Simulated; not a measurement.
# LaCoO3: the cost of one run

Program: an electronic-structure code. Level of theory: DFT LDA+U (U_eff = 3 eV on Co d), plane waves, PAW, no spin–orbit coupling unless a run says so. These are calculated values, not measurements.

## Step 1: Starting point

The structure is cubic, space group Pm-3m (No. 221). The conventional cell has a = 3.820 Å, b = 3.820 Å, c = 3.820 Å, α = 90.00°, β = 90.00°, γ = 90.00°. Around La (site symmetry m-3m) lie 12 O at 2.70 Å. Around Co (site symmetry m-3m) lie 6 O at 1.91 Å. Around O (site symmetry 4/mmm) lie 2 Co at 1.91 Å and 4 La at 2.70 Å.

Structure file:

```
CELL_PARAMETERS angstrom
3.82000 0.00000 0.00000
0.00000 3.82000 0.00000
0.00000 0.00000 3.82000
ATOMIC_POSITIONS crystal
La 0.00000 0.00000 0.00000
Co 0.50000 0.50000 0.50000
O 0.00000 0.50000 0.50000
O 0.50000 0.50000 0.00000
O 0.50000 0.00000 0.50000
```

An earlier series on this cell reached its lowest free state from «ferromagnetic start, free, symmetry kept, no search», perhaps among other starts (it ended without moments).

## Step 2: Spin-orbit coupling, direction held

input.yaml reads:

```yaml
crystal:
  lattice:
    - [3.82000073, 0.0, 0.0]
    - [0.0, 3.82000073, 0.0]
    - [0.0, 0.0, 3.82000073]
  atoms:
    - { symbol: La, position: [0.0, 0.0, 0.0] }
    - { symbol: Co, position: [0.5, 0.5, 0.5], spin: 4.0, spin_axis: [0.57735, 0.57735, 0.57735] }
    - { symbol: O, position: [0.0, 0.5, 0.5] }
    - { symbol: O, position: [0.5, 0.5, 0.0] }
    - { symbol: O, position: [0.5, 0.0, 0.5] }
basis:
  ecutwfc: 420
  ecutrho_ratio: 4
kpoints:
  mp_grid: { grid: [5, 5, 5] }
hamiltonian:
  xc: lda
  hubbard:
    sites:
      - { site: 1, l: d, u_eff: 3.0, starting_ns: [{ occupation_matrix: s1 }] }
    occupation_matrices:
      s1:
        spinor_matrix:
          - [[0.76924, 0.0], [0.0, 0.0], [0.0, 0.0], [0.0, 0.0], [0.0, 0.0], [0.27424, -0.27424], [0.0, 0.0], [0.0, 0.0], [0.0, 0.0], [0.0, 0.0]]
          - [[0.0, 0.0], [0.76924, 0.0], [0.0, 0.0], [0.0, 0.0], [0.0, 0.0], [0.0, 0.0], [0.27424, -0.27424], [0.0, 0.0], [0.0, 0.0], [0.0, 0.0]]
          - [[0.0, 0.0], [0.0, 0.0], [0.76924, 0.0], [0.0, 0.0], [0.0, 0.0], [0.0, 0.0], [0.0, 0.0], [0.27424, -0.27424], [0.0, 0.0], [0.0, 0.0]]
          - [[0.0, 0.0], [0.0, 0.0], [0.0, 0.0], [0.76924, 0.0], [0.0, 0.0], [0.0, 0.0], [0.0, 0.0], [0.0, 0.0], [0.27424, -0.27424], [0.0, 0.0]]
          - [[0.0, 0.0], [0.0, 0.0], [0.0, 0.0], [0.0, 0.0], [0.97, 0.0], [0.0, 0.0], [0.0, 0.0], [0.0, 0.0], [0.0, 0.0], [0.0, 0.0]]
          - [[0.27424, 0.27424], [0.0, 0.0], [0.0, 0.0], [0.0, 0.0], [0.0, 0.0], [0.22076, 0.0], [0.0, 0.0], [0.0, 0.0], [0.0, 0.0], [0.0, 0.0]]
          - [[0.0, 0.0], [0.27424, 0.27424], [0.0, 0.0], [0.0, 0.0], [0.0, 0.0], [0.0, 0.0], [0.22076, 0.0], [0.0, 0.0], [0.0, 0.0], [0.0, 0.0]]
          - [[0.0, 0.0], [0.0, 0.0], [0.27424, 0.27424], [0.0, 0.0], [0.0, 0.0], [0.0, 0.0], [0.0, 0.0], [0.22076, 0.0], [0.0, 0.0], [0.0, 0.0]]
          - [[0.0, 0.0], [0.0, 0.0], [0.0, 0.0], [0.27424, 0.27424], [0.0, 0.0], [0.0, 0.0], [0.0, 0.0], [0.0, 0.0], [0.22076, 0.0], [0.0, 0.0]]
          - [[0.0, 0.0], [0.0, 0.0], [0.0, 0.0], [0.0, 0.0], [0.0, 0.0], [0.0, 0.0], [0.0, 0.0], [0.0, 0.0], [0.0, 0.0], [0.97, 0.0]]
    ns_hold: { iters: 8 }
scf:
  occupations: { method: gaussian, width: 0.05 }
  lower_state_search: "off"
  max_iter: 150
output:
  forces: true
  stress: true
  eigenvalues: true
  populations: true
  hubbard: { sites: [{ site: 1, l: d }] }
magnetization:
  noncollinear: true
  spin_orbit: true
  spin_locking: { lock_directions: true }
```

The typed matrices put 0.97 on the chosen orbitals and 0.02 on the others, and are held for 8 cycles. The lock stays on to the end, so the result is a constrained state. This run includes spin–orbit coupling.

Run with:

```sh
> dft run input.yaml --threads 4 --pin off --max-ram 6144MiB --backend cpu --events-out ev --progress --plain --runs-dir out
```

What time and memory should one allow on 4 threads of Arm Neoverse V1, shared host?

About 1.7 min, with a peak of 1 GiB.
